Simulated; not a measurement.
# Sn2Pd: a trial structure relaxed, part 2 of 2

Aim: relax Sn2Pd from this start, cubic Laves (C15) type (Fd-3m, No. 227), and see where it ends.

DFT PBE, scalar-relativistic, plane waves, PAW. Earlier steps stand in the parts before.

### Step 4. Full relaxation

input.yaml reads:

```yaml
crystal:
  lattice:
    - [0.0, 4.2199995099, 4.2199995099]
    - [4.2199995099, 0.0, 4.2199995099]
    - [4.2199995099, 4.2199995099, 0.0]
  atoms:
    - { symbol: Sn, position: [0.125, 0.125, 0.125] }
    - { symbol: Sn, position: [0.625, 0.125, 0.125] }
    - { symbol: Sn, position: [0.125, 0.125, 0.625] }
    - { symbol: Sn, position: [0.125, 0.625, 0.125] }
    - { symbol: Pd, position: [0.5, 0.5, 0.5] }
    - { symbol: Pd, position: [0.75, 0.75, 0.75] }
basis:
  ecutwfc: 420
kpoints:
  mp_grid: { grid: [8, 8, 8] }
hamiltonian:
  xc: pbe
scf:
  occupations: { method: gaussian, width: 0.1 }
output:
  forces: true
  stress: true
  eigenvalues: true
relax:
  adjacent_minimum: "off"
  f_tol: 0.01
  max_steps: 80
  cell: { stress_tol: 0.05 }
```

Launch:

```console
> dft run input.yaml --threads 1 --pin off --max-ram 2560MiB --backend cpu --events-out ev --progress --plain --runs-dir out
```

Standard output (excerpt; [...] marks lines left out):

```text
Warning: RAYON_NUM_THREADS=1 ignored (pool sized by the plan → 1); use --threads N
[...]
Pseudopotentials: kind: paw
Pseudopotential: Sn, paw, valence charge 14, recommended cutoff 420 eV (normal), Sn.paw
Pseudopotential: Pd, paw, valence charge 18, recommended cutoff 420 eV (normal), Pd.paw
Functional definition: PBE
[...]
Crystal: 6 atoms, lattice volume = 150.303 Å³
Basis set: ecut = 420 eV, 2891 PW (Γ), exchange–correlation on 80×80×80 points (8 copies of the dense FFT grid, shifted against one another)
Bands: 56, of which v1, the nominal top of the filled ones, is band 46 counted from 1 (45 counted from 0)
Symmetry: 48 space group operations
Space group: Fd-3m (ITA 227), of the structure as read, at distance tolerance 5.3e-5 Å
k-points: 29 of 512
[...]
SCF iter   1: F=—  HF=-38040.085884 eV  |F-HF|=—  |Δ(HF+E_count)|=         —  Δρ=1.74e-3  dr2=1.01e-2  ethr=1.77e-3  ⟨swp⟩=6.9  Hψ=6535  notcnv=0  defer=13
[...]
        0.024832       0.000000       0.000000
        0.000000       0.024832      -0.000000
        0.000000      -0.000000       0.024832
  P = ⅓ Tr σ = 0.0248 GPa (0.248 kbar)
--- Band table (eV; the first three rows and the last of 29) ---
[...]
--- Relaxed structure (1 steps of the walk, 1 accepted, 1 SCFs on fresh bases) ---
  F+E_penalty+E_count = -38040.08635758 eV   max|allowed force component| = 3.975e-18 eV/Å   (the final SCF, on the basis selected at the relaxed cell)
  cell:  # Å, volume = 150.3028 Å³
    - [0.0, 4.2199995099, 4.2199995099]
    - [4.2199995099, 0.0, 4.2199995099]
    - [4.2199995099, 4.2199995099, 0.0]
  atoms:
    - { symbol: Sn, position: [0.12499999999999999, 0.12499999999999999, 0.12499999999999999] }
    - { symbol: Sn, position: [0.6249999999999999, 0.125, 0.125] }
    - { symbol: Sn, position: [0.12499999999999999, 0.12499999999999999, 0.6249999999999999] }
    - { symbol: Sn, position: [0.125, 0.6249999999999999, 0.125] }
    - { symbol: Pd, position: [0.49999999999999994, 0.49999999999999994, 0.49999999999999994] }
    - { symbol: Pd, position: [0.75, 0.75, 0.75] }
```

Wall time 63 s (1 thread of Arm Neoverse N1, shared host); peak memory 0.5 GiB.

Relaxation path:

```csv
step,energy from step 1 (eV/cell),largest force component (eV/Å),pressure (GPa),volume (Å³)
1,0.0000,0.0000,0.02,150.30
2,0.0000,0.0000,0.02,150.30
```

Step 1 is the start. Step 2 repeats the geometry before it on a plane-wave basis chosen anew for that cell, so its energy need not be comparable with the rows above.

Lengths and angles in the start's conventional setting:

|  | before | after | change |
| --- | --- | --- | --- |
| a (Å) | 8.440 | 8.440 | 0.0 % |
| b (Å) | 8.440 | 8.440 | 0.0 % |
| c (Å) | 8.440 | 8.440 | 0.0 % |
| volume (Å³/atom) | 25.05 | 25.05 | 0.0 % |
| shortest distance (Å) | 2.984 | 2.984 | 0.0 % |
| space group (0.01 Å) | Fd-3m | Fd-3m | same |

The run keeps the 48 symmetry operations of the start, so it could not have lowered the symmetry.

### Step 5. Results

This closing draws on all 2 parts. Changes of volume or cell count from the first structure of part 1.

Formation energies count from the elements, computed with the same settings in runs not shown here.

```
                          quantity                                                                      value
               cell (conventional)  a = 8.440 Å, b = 8.440 Å, c = 8.440 Å, α = 90.00°, β = 90.00°, γ = 90.00°
                       space group                                                            Fd-3m (No. 227)
                            volume                                                              25.05 Å³/atom
                   gap on the mesh                                                               none (metal)
formation energy from the elements                                                             +0.413 eV/atom
```

What this shows: The space group stayed Fd-3m, and from the first guess the volume went from 22.09 to 25.05 Å³/atom. The formation energy of +0.41 eV/atom is positive, so the elements lie lower than this structure; another structure of the compound can lie lower.
